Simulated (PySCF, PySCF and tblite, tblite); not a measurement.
# 3-(methylthio)thiophene (C₅H₆S₂): a path driven as rotation about a bond, and NMR exchange

Aim: the barrier and rate of rotation about a bond in 3-(methylthio)thiophene (C₅H₆S₂) (`CSc1ccsc1`), and what it does to NMR lines.

Computed with tblite 0.8.0 (tight binding) and PySCF 2.14.0 (DFT, with response routines of our own); each step states its level. Atoms count from 0 throughout.

### 1 The molecule as given

13 atoms, charge 0, multiplicity 1; geometry from: force field or distance geometry start.

Bonds of the start (Å): C0–H7 1.09, C0–H8 1.09, C0–H9 1.09, C0–S1 1.81, C2–C3 1.44, C2–C6 1.37, C3–C4 1.38, C3–H10 1.08, C4–H11 1.08, C4–S5 1.71, C6–H12 1.08, S1–C2 1.74, S5–C6 1.72.

### 2 GFN2-xTB relaxation, start minimum

What the job is given:

```
{"job": {"xc": "GFN2-xTB", "basis": "xTB", "kind": "relax"}, "charge": 0, "multiplicity": 1}
C      2.417200    -0.016600    -0.218000
S      1.240500     0.457500     1.074900
C     -0.274900     0.039700     0.328000
C     -1.361000     0.977200     0.232100
C     -2.460600     0.424300    -0.381500
S     -2.197200    -1.198100    -0.864300
C     -0.603100    -1.176300    -0.223400
H      2.172000     0.503400    -1.147900
H      3.424100     0.272200     0.085300
H      2.390800    -1.095700    -0.376700
H     -1.339800     1.983300     0.615600
H     -3.413000     0.898600    -0.590000
H      0.000800    -2.068900    -0.264500
```

Command:

```
> OMP_NUM_THREADS=1 python ens_run.py task.json out
```

The driver reads the study from task.json and runs its stages one after another.

The log of the run:

```text
step      E/eV     max force
  0    -550.27066    1.387
  1    -550.30799    0.461
  2    -550.31428    0.170
  3    -550.31636    0.132
  4    -550.31846    0.096
  5    -550.31949    0.080
  6    -550.32018    0.062
  7    -550.32065    0.075
  8    -550.32112    0.074
  9    -550.32152    0.072
 10    -550.32177    0.040
 11    -550.32188    0.032
 12    -550.32196    0.030
 13    -550.32206    0.040
 14    -550.32223    0.053
 15    -550.32250    0.068
 16    -550.32286    0.073
 17    -550.32325    0.060
 18    -550.32362    0.047
 19    -550.32396    0.061
 20    -550.32435    0.074
 21    -550.32482    0.066
 22    -550.32537    0.073
 23    -550.32595    0.073
 24    -550.32657    0.071
 25    -550.32723    0.086
 26    -550.32800    0.078
 27    -550.32895    0.083
 28    -550.33027    0.101
 29    -550.33216    0.164
 30    -550.33447    0.194
 31    -550.33664    0.144
 32    -550.33780    0.093
 33    -550.33787    0.173
 34    -550.33914    0.073
 35    -550.33975    0.074
 36    -550.34303    0.118
 37    -550.34610    0.152
 38    -550.34847    0.158
 39    -550.35093    0.150
 40    -550.35339    0.144
 41    -550.35679    0.147
 42    -550.35921    0.121
 43    -550.36137    0.112
 44    -550.36303    0.134
 45    -550.36514    0.184
 46    -550.36788    0.153
 47    -550.37173    0.120
 48    -550.37351    0.117
 49    -550.37484    0.094
 50    -550.37571    0.098
 51    -550.37654    0.105
 52    -550.37717    0.084
 53    -550.37770    0.061
 54    -550.37822    0.062
 55    -550.37860    0.051
 56    -550.37891    0.040
 57    -550.37909    0.031
 58    -550.37922    0.025
 59    -550.37936    0.033
 60    -550.37953    0.028
 61    -550.37968    0.031
 62    -550.37983    0.029
 63    -550.37996    0.031
 64    -550.38007    0.026
 65    -550.38015    0.025
 66    -550.38024    0.035
 67    -550.38038    0.039
 68    -550.38067    0.050
 69    -550.38113    0.065
 70    -550.38159    0.056
 71    -550.38198    0.045
 72    -550.38234    0.046
 73    -550.38264    0.051
 74    -550.38296    0.050
 75    -550.38323    0.050
 76    -550.38347    0.047
 77    -550.38366    0.037
 78    -550.38384    0.031
 79    -550.38397    0.028
 80    -550.38407    0.022
 81    -550.38415    0.021
 82    -550.38423    0.021
 83    -550.38431    0.019
 84    -550.38439    0.021
 85    -550.38446    0.018
 86    -550.38453    0.016
 87    -550.38457    0.014
 88    -550.38459    0.010
 89    -550.38461    0.012
 90    -550.38464    0.010
 91    -550.38466    0.012
 92    -550.38468    0.009
 93    -550.38469    0.006
 94    -550.38470    0.006
 95    -550.38470    0.003
 96    -550.38470    0.003
```

Relaxing gained 0.114 eV and moved the atoms by 0.55 Å on average (rms).

### 3 Relaxed scan, rotation

What the job is given:

```
{"job": {"xc": "GFN2-xTB", "basis": "xTB", "coordinate": [["t", [3, 2, 1, 0], 0.5], ["t", [6, 2, 1, 0], 0.5]], "kind": "drive"}, "charge": 0, "multiplicity": 1}
C      2.451361    -0.234654    -0.068204
S      1.267106     1.000946     0.532360
C     -0.267708     0.314084     0.022095
C     -1.484424     0.992961     0.307607
C     -2.567220     0.327078    -0.154534
S     -2.139686    -1.138485    -0.946823
C     -0.465982    -0.850804    -0.650783
H      2.381599    -0.314358    -1.149081
H      3.433978     0.128932     0.215210
H      2.256552    -1.190859     0.408460
H     -1.519260     1.929696     0.832518
H     -3.599845     0.603603    -0.081467
H      0.249142    -1.567654    -0.997648
```

The log of the run:

```text
point  coordinate     E/eV
  0    104.800     -550.37754
  1    119.800     -550.35838
  2    134.700     -550.33373
  3    149.700     -550.30654
  4    164.900     -550.29637
  5    180.000     -550.29448
  6    195.000     -550.30143
  7    210.000     -550.30990
  8    224.800     -550.30509
  9    240.000     -550.33972
 10    255.000     -550.34232
 11    270.000     -550.34195
```

The highest point is number 5, 1.9 kcal/mol above the first.

### 4 Nudged elastic band, leg 1

The job, as its differences from that of step 3:

```diff
@@ -1,2 +1,2 @@
-{"job": {"xc": "GFN2-xTB", "basis": "xTB", "coordinate": [["t", [3, 2, 1, 0], 0.5], ["t", [6, 2, 1, 0], 0.5]], "kind": "drive"}, "charge": 0, "multiplicity": 1}
+{"job": {"xc": "GFN2-xTB", "basis": "xTB", "kind": "neb"}, "charge": 0, "multiplicity": 1}
 C      2.451361    -0.234654    -0.068204
```

The log of the run:

```text
image   E - E0 / eV
  0       0.0000
  1       0.0262
  2       0.0765
  3       0.0909
  4       0.0814
  5       0.0600
  6       0.0419
```

The highest point is number 3, 2.1 kcal/mol above the first.

### 5 Saddle search, leg 1

What the job is given:

```
{"job": {"xc": "GFN2-xTB", "basis": "xTB", "kind": "saddle"}, "charge": 0, "multiplicity": 1}
C      2.326104     0.114750    -0.103918
S      1.262796     0.032010     1.375857
C     -0.295766    -0.150055     0.548870
C     -1.212762     0.908133     0.324035
C     -2.305621     0.493372    -0.361416
S     -2.240851    -1.185564    -0.740112
C     -0.719195    -1.334545     0.036527
H      1.881119     0.807005    -0.811460
H      3.291393     0.483265     0.226047
H      2.431400    -0.871866    -0.546463
H     -1.050641     1.915324     0.660107
H     -3.151207     1.068419    -0.680598
H     -0.216771    -2.280248     0.072522
```

The log of the run:

```text
step      E/eV     max force
  0    -550.29381   0.0477
  1    -550.29721   0.0939
  2    -550.29609   0.0388
  3    -550.29761   0.0352
  4    -550.29837   0.1488
  5    -550.29841   0.0151
  6    -550.29901   0.0192
  7    -550.29940   0.0505
  8    -550.29922   0.0120
  9    -550.29946   0.0164
 10    -550.29970   0.0207
 11    -550.29991   0.0130
 12    -550.30002   0.0221
 13    -550.30004   0.0017
lowest wavenumbers (cm-1): -40.9 112.5 130.6 243.1 271.6 407.8
```

Point group C1; 1 imaginary mode, 41i cm⁻¹, carried by C0, S1, C3, C4. Steps downhill from it reached both ends.

### 6 Shieldings, start: PBE0/pcSseg-1

What the job is given:

```
{"job": {"kind": "nmr", "xc": "PBE0", "basis": "pcSseg-1", "pop": false}, "charge": 0, "multiplicity": 1}
C      2.451361    -0.234654    -0.068204
S      1.267106     1.000946     0.532360
C     -0.267708     0.314084     0.022095
C     -1.484424     0.992961     0.307607
C     -2.567220     0.327078    -0.154534
S     -2.139686    -1.138485    -0.946823
C     -0.465982    -0.850804    -0.650783
H      2.381599    -0.314358    -1.149081
H      3.433978     0.128932     0.215210
H      2.256552    -1.190859     0.408460
H     -1.519260     1.929696     0.832518
H     -3.599845     0.603603    -0.081467
H      0.249142    -1.567654    -0.997648
```

The log of the run:

```text
coarse grid: 12400 points
cycle   1  E = -989.8636403635  dE =  1.175e+00  |g| = 3.080e-01  |ddm| = 3.692e+00
cycle   2  E = -989.8549781391  dE =  8.662e-03  |g| = 3.576e-01  |ddm| = 7.129e-01
cycle   3  E = -989.8876345626  dE = -3.266e-02  |g| = 8.636e-02  |ddm| = 4.655e-01
cycle   4  E = -989.8894783769  dE = -1.844e-03  |g| = 3.344e-02  |ddm| = 1.264e-01
cycle   5  E = -989.8897400729  dE = -2.617e-04  |g| = 8.945e-03  |ddm| = 3.739e-02
cycle   6  E = -989.8897603769  dE = -2.030e-05  |g| = 1.986e-03  |ddm| = 1.245e-02
cycle   7  E = -989.8897611295  dE = -7.526e-07  |g| = 5.947e-04  |ddm| = 2.284e-03
final grid: 111768 points
cycle   8  E = -989.9374966195  dE = -2.845e-05  |g| = 1.011e-02  |ddm| = 3.632e-02
cycle   9  E = -989.9374698813  dE =  2.674e-05  |g| = 1.422e-02  |ddm| = 2.278e-02
cycle  10  E = -989.9375214267  dE = -5.155e-05  |g| = 1.609e-03  |ddm| = 1.551e-02
cycle  11  E = -989.9375221093  dE = -6.826e-07  |g| = 3.922e-04  |ddm| = 2.120e-03
cycle  12  E = -989.9375221485  dE = -3.919e-08  |g| = 8.848e-05  |ddm| = 4.918e-04
cycle  13  E = -989.9375221500  dE = -1.566e-09  |g| = 4.014e-05  |ddm| = 1.122e-04
cycle  14  E = -989.9375221504  dE = -4.043e-10  |g| = 5.142e-06  |ddm| = 3.930e-05
converged SCF energy = -989.9375221504

GIAO shielding tensors (ppm)
atom      isotropic    diamagn.    paramagn.     s11        s22        s33       span
  0 C      167.210     251.765     -84.555    156.076    161.823    183.729     27.653
  1 S      491.515    1056.243    -564.728    292.945    451.961    729.640    436.695
  2 C       44.184     259.081    -214.896    -24.786     29.815    127.523    152.309
  3 C       57.065     248.877    -191.812    -21.532     48.720    144.009    165.541
  4 C       51.816     261.222    -209.406    -37.431     47.597    145.281    182.711
  5 S      274.286    1056.203    -781.917    128.678    293.043    401.138    272.460
  6 C       69.387     255.246    -185.859     -8.054     67.633    148.580    156.634
  7 H       29.212      30.633      -1.421     24.748     26.830     36.057     11.309
  8 H       29.379      28.405       0.974     24.020     26.528     37.587     13.567
  9 H       29.212      30.869      -1.658     24.749     26.826     36.060     11.312
 10 H       24.754      30.956      -6.202     20.709     26.001     27.552      6.844
 11 H       24.482      30.194      -5.712     21.506     24.554     27.385      5.879
 12 H       25.613      33.140      -7.527     20.752     26.374     29.712      8.960
```

It took 18 s on 1 thread of Arm Neoverse V1, shared host; peak memory 0.75 GiB.

In short: HOMO -6.04 eV, LUMO -0.41 eV; dipole 1.02 D.

### 7 Shieldings, saddle of leg 1: PBE0/pcSseg-1

What the job is given:

```
{"job": {"kind": "nmr", "xc": "PBE0", "basis": "pcSseg-1", "pop": false}, "charge": 0, "multiplicity": 1}
C      2.328506     0.173648    -0.104714
S      1.264684     0.014916     1.366887
C     -0.292363    -0.179884     0.537922
C     -1.188736     0.887204     0.277323
C     -2.298561     0.470357    -0.377143
S     -2.275328    -1.224280    -0.684935
C     -0.748575    -1.376451     0.082636
H      2.010989     1.031736    -0.689884
H      3.339329     0.321293     0.260343
H      2.270058    -0.736525    -0.694234
H     -0.997171     1.902207     0.573129
H     -3.138221     1.050389    -0.704023
H     -0.274613    -2.334610     0.156692
```

The log of the run:

```text
coarse grid: 12400 points
cycle   1  E = -989.8621343123  dE =  1.155e+00  |g| = 3.130e-01  |ddm| = 3.664e+00
cycle   2  E = -989.8498709823  dE =  1.226e-02  |g| = 3.780e-01  |ddm| = 7.656e-01
cycle   3  E = -989.8870447561  dE = -3.717e-02  |g| = 9.416e-02  |ddm| = 5.180e-01
cycle   4  E = -989.8892925817  dE = -2.248e-03  |g| = 3.151e-02  |ddm| = 1.430e-01
cycle   5  E = -989.8895148047  dE = -2.222e-04  |g| = 9.295e-03  |ddm| = 3.478e-02
cycle   6  E = -989.8895366893  dE = -2.188e-05  |g| = 1.920e-03  |ddm| = 1.245e-02
cycle   7  E = -989.8895372887  dE = -5.995e-07  |g| = 8.853e-04  |ddm| = 2.761e-03
final grid: 111768 points
cycle   8  E = -989.9366081895  dE = -1.671e-05  |g| = 1.033e-02  |ddm| = 3.152e-02
cycle   9  E = -989.9365736917  dE =  3.450e-05  |g| = 1.528e-02  |ddm| = 2.519e-02
cycle  10  E = -989.9366338415  dE = -6.015e-05  |g| = 1.943e-03  |ddm| = 1.775e-02
cycle  11  E = -989.9366348561  dE = -1.015e-06  |g| = 3.232e-04  |ddm| = 2.391e-03
cycle  12  E = -989.9366348827  dE = -2.659e-08  |g| = 6.803e-05  |ddm| = 3.778e-04
cycle  13  E = -989.9366348835  dE = -8.886e-10  |g| = 3.223e-05  |ddm| = 9.467e-05
cycle  14  E = -989.9366348838  dE = -2.410e-10  |g| = 1.049e-05  |ddm| = 3.641e-05
converged SCF energy = -989.9366348838

GIAO shielding tensors (ppm)
atom      isotropic    diamagn.    paramagn.     s11        s22        s33       span
  0 C      157.241     249.816     -92.575    134.265    152.664    184.793     50.529
  1 S      548.114    1055.814    -507.700    398.849    475.036    770.456    371.606
  2 C       45.545     258.332    -212.787    -28.930     33.619    131.945    160.875
  3 C       49.110     249.328    -200.218    -32.020     42.779    136.571    168.590
  4 C       52.163     260.732    -208.569    -36.947     47.815    145.622    182.570
  5 S      261.408    1056.153    -794.745    126.309    263.503    394.412    268.102
  6 C       47.333     255.343    -208.010    -42.121     47.064    137.057    179.177
  7 H       29.235      30.309      -1.074     24.210     28.192     35.304     11.094
  8 H       29.759      28.666       1.093     25.264     25.784     38.230     12.966
  9 H       29.381      30.298      -0.918     24.158     28.562     35.421     11.263
 10 H       24.391      31.464      -7.073     20.955     25.099     27.119      6.165
 11 H       24.523      30.475      -5.952     21.505     24.858     27.207      5.701
 12 H       24.296      31.564      -7.268     20.900     24.886     27.101      6.201
```

Wall time 24 s (1 thread of Arm Neoverse V1, shared host); peak memory 0.77 GiB.

In short: HOMO -6.59 eV, LUMO -0.70 eV; dipole 1.61 D.

Orbitals, density, ELF and potential are computed afterwards from the orbital file.

Frontier orbitals at PBE0/pcSseg-1, with the share of their density that lies nearest to each atom:

| orbital | energy (eV) | lies on |
| --- | --- | --- |
| HOMO | -6.59 | S1 77 % |
| LUMO | -0.70 | C6 23 %; S5 20 %; C4 18 % |

ELF in a plane through or near 6 of the atoms.

Values, 10 rows by 14 columns:
```
0.00 0.00 0.00 0.00 0.00 0.00 0.00 0.00 0.00 0.00 0.00 0.00 0.00 0.00
0.00 0.00 0.00 0.00 0.00 0.00 0.00 0.00 0.00 0.00 0.00 0.00 0.00 0.00
0.00 0.00 0.00 0.00 0.00 0.00 0.00 0.54 0.93 0.06 0.00 0.00 0.00 0.00
0.00 0.00 0.01 0.06 0.03 0.03 0.02 0.81 1.00 0.23 0.08 0.12 0.00 0.00
0.00 0.00 0.96 0.99 0.49 0.50 0.26 0.67 0.81 0.87 0.69 0.54 0.01 0.00
0.00 0.00 0.80 0.92 0.51 0.71 0.59 0.14 0.25 0.46 0.58 0.08 0.00 0.00
0.00 0.00 0.00 0.02 0.06 0.08 0.05 0.42 0.45 0.71 0.89 0.55 0.02 0.00
0.00 0.00 0.00 0.00 0.00 0.00 0.66 1.00 0.49 0.53 0.86 0.57 0.01 0.00
0.00 0.00 0.00 0.00 0.00 0.00 0.22 0.92 0.05 0.02 0.10 0.01 0.00 0.00
0.00 0.00 0.00 0.00 0.00 0.00 0.00 0.00 0.00 0.00 0.00 0.00 0.00 0.00
```
The map spans 11.9 Å across and 9.9 Å up, centred on the molecule. Atoms in the plane (x, y in Å): C2 (0.3, -0.2), C3 (1.2, 0.9), C6 (0.7, -1.4), H8 (-3.3, 0.4), H10 (1.0, 1.9), H12 (0.2, -2.3).

On the surface of density 0.002 e/bohr³ the electrostatic potential runs from -0.99 V near S1 to 1.13 V near H11.

### 8 Shieldings, end: PBE0/pcSseg-1

What the job is given:

```
{"job": {"kind": "nmr", "xc": "PBE0", "basis": "pcSseg-1", "pop": false}, "charge": 0, "multiplicity": 1}
C      2.261921     0.588614    -0.104163
S      1.445696    -0.834094     0.680631
C     -0.229247    -0.612415     0.180692
C     -0.795763     0.572129    -0.357797
C     -2.117137     0.430573    -0.624965
S     -2.705403    -1.132484    -0.222299
C     -1.143921    -1.614607     0.306949
H      1.957883     1.510092     0.383761
H      3.326948     0.433112     0.036303
H      2.025607     0.606527    -1.163624
H     -0.252693     1.481827    -0.534376
H     -2.788268     1.159099    -1.033918
H     -0.984368    -2.602214     0.688135
```

The log of the run:

```text
coarse grid: 12400 points
cycle   1  E = -989.8614117402  dE =  1.172e+00  |g| = 3.094e-01  |ddm| = 3.682e+00
cycle   2  E = -989.8539589419  dE =  7.453e-03  |g| = 3.543e-01  |ddm| = 7.093e-01
cycle   3  E = -989.8854859635  dE = -3.153e-02  |g| = 8.804e-02  |ddm| = 4.588e-01
cycle   4  E = -989.8874710803  dE = -1.985e-03  |g| = 3.078e-02  |ddm| = 1.402e-01
cycle   5  E = -989.8876828089  dE = -2.117e-04  |g| = 9.883e-03  |ddm| = 3.341e-02
cycle   6  E = -989.8877076347  dE = -2.483e-05  |g| = 1.683e-03  |ddm| = 1.244e-02
cycle   7  E = -989.8877081631  dE = -5.284e-07  |g| = 5.318e-04  |ddm| = 2.271e-03
final grid: 111768 points
cycle   8  E = -989.9354449007  dE = -2.863e-05  |g| = 1.043e-02  |ddm| = 4.041e-02
cycle   9  E = -989.9354132996  dE =  3.160e-05  |g| = 1.502e-02  |ddm| = 2.424e-02
cycle  10  E = -989.9354710192  dE = -5.772e-05  |g| = 1.867e-03  |ddm| = 1.719e-02
cycle  11  E = -989.9354719659  dE = -9.468e-07  |g| = 3.583e-04  |ddm| = 2.393e-03
cycle  12  E = -989.9354719980  dE = -3.210e-08  |g| = 8.138e-05  |ddm| = 4.300e-04
cycle  13  E = -989.9354719994  dE = -1.323e-09  |g| = 3.809e-05  |ddm| = 1.083e-04
cycle  14  E = -989.9354719997  dE = -3.588e-10  |g| = 5.597e-06  |ddm| = 4.155e-05
converged SCF energy = -989.9354719997

GIAO shielding tensors (ppm)
atom      isotropic    diamagn.    paramagn.     s11        s22        s33       span
  0 C      166.274     251.451     -85.177    150.851    163.851    184.121     33.270
  1 S      506.858    1055.666    -548.808    328.453    452.787    739.334    410.881
  2 C       44.841     258.904    -214.063    -26.676     33.930    127.269    153.945
  3 C       60.174     250.547    -190.373    -25.887     52.365    154.044    179.931
  4 C       52.028     259.070    -207.043    -38.309     47.689    146.703    185.012
  5 S      272.758    1055.708    -782.950    119.642    298.755    399.876    280.234
  6 C       64.259     254.360    -190.101    -17.780     69.323    141.235    159.015
  7 H       28.901      30.696      -1.795     24.183     26.566     35.953     11.770
  8 H       29.471      28.311       1.160     24.047     26.719     37.648     13.601
  9 H       29.282      30.660      -1.378     24.844     27.273     35.728     10.884
 10 H       24.869      33.028      -8.160     20.292     24.698     29.616      9.324
 11 H       24.499      30.483      -5.983     21.449     24.963     27.085      5.636
 12 H       25.010      31.256      -6.246     20.825     26.725     27.481      6.656
```

Run time: 18 s. Hardware: 1 thread of Arm Neoverse V1, shared host; peak memory 0.76 GiB.

This run: HOMO -5.98 eV, LUMO -0.50 eV; dipole 1.80 D.

### 9 Barriers, rates and exchange

What the job is given:

```
{"job": {"smiles": "CSc1ccsc1", "charge": 0, "mult": 1, "motion": "rotation", "what": "aryl ether", "atoms": [2, 1], "drives": [{"terms": [["t", [3, 2, 1, 0], 0.5], ["t", [6, 2, 1, 0], 0.5]], "by": 180, "n": 12}], "study": "path", "level": {"kind": "nmr", "xc": "PBE0", "basis": "pcSseg-1"}, "fields": [100, 700, 900], "first": 1, "seed": 574, "kind": "path"}, "charge": 0, "multiplicity": 1}
C      2.451361    -0.234654    -0.068204
S      1.267106     1.000946     0.532360
C     -0.267708     0.314084     0.022095
C     -1.484424     0.992961     0.307607
C     -2.567220     0.327078    -0.154534
S     -2.139686    -1.138485    -0.946823
C     -0.465982    -0.850804    -0.650783
H      2.381599    -0.314358    -1.149081
H      3.433978     0.128932     0.215210
H      2.256552    -1.190859     0.408460
H     -1.519260     1.929696     0.832518
H     -3.599845     0.603603    -0.081467
H      0.249142    -1.567654    -0.997648
```

The log of the run:

```text
stationary points (kcal/mol above the start)
  n  kind          group   xTB      DFT    lowest mode
  0  minimum      Cs       0.00     0.00      47.1
  1  saddle       C1       1.95     0.56     -40.9
  2  minimum      C1       0.97     1.29      20.9

GFN2-xTB energies: T/K, barrier G, reaction G (kcal/mol), k forward, k back (1/s)
 150.00     1.82     0.85   1.39e+10   1.22e+11
 200.00     1.89     0.82    7.2e+10   2.85e+11
 250.00     1.97     0.79   1.97e+11   4.84e+11
 298.15     2.06     0.76   3.81e+11   6.88e+11
 350.00     2.18     0.73   6.37e+11   9.08e+11
 400.00     2.30     0.70   9.26e+11   1.11e+12
 500.00     2.56     0.64   1.58e+12    1.5e+12

PBE0/pcSseg-1 + D3(BJ) energies: T/K, barrier G, reaction G (kcal/mol), k forward, k back (1/s)
 150.00     0.43     1.18   1.47e+12   3.82e+13
 200.00     0.50     1.15   2.38e+12   2.12e+13
 250.00     0.58     1.11   3.24e+12   1.52e+13
 298.15     0.67     1.08   3.98e+12   1.24e+13
 350.00     0.79     1.05    4.7e+12   1.07e+13
 400.00     0.91     1.02   5.33e+12   9.62e+12
 500.00     1.17     0.96    6.4e+12   8.41e+12
```

Barriers by level (kcal/mol; entropies in cal/(mol K)). Zero-point and thermal terms come from xTB in every row. ΔG‡ leaves symmetry out; the rate counts equivalent paths (a factor of 2); effective ΔG‡, where given, is the barrier that would give that rate by Eyring's equation alone:

| level | ΔE‡ | with zero-point | ΔH‡ | ΔS‡ | ΔG‡ (298 K) | ΔE of reaction | k at 298 K (1/s) | effective ΔG‡ |
| --- | --- | --- | --- | --- | --- | --- | --- | --- |
| GFN2-xTB | 1.95 | 1.72 | 1.30 | -2.6 | 2.06 | 0.97 | 3.8e+11 | 1.65 |
| PBE0/pcSseg-1 + D3(BJ) | 0.56 | 0.33 | -0.09 | -2.6 | 0.67 | 1.29 | – | – |

Where the barrier is not positive, the rates in the log have no meaning.

### 10 What came out

```
                              quantity                                                    value
                    barrier (GFN2-xTB)                                         ΔE‡ 1.9 kcal/mol
xTB's saddle at PBE0/pcSseg-1 + D3(BJ)  0.6 kcal/mol from the start, 0.3 with zero-point energy
```

In words: On the xTB geometries PBE0/pcSseg-1 + D3(BJ) finds no proper saddle: the saddle lies below the end, so these points are not stationary on its surface. No rate or coalescence follows from it.
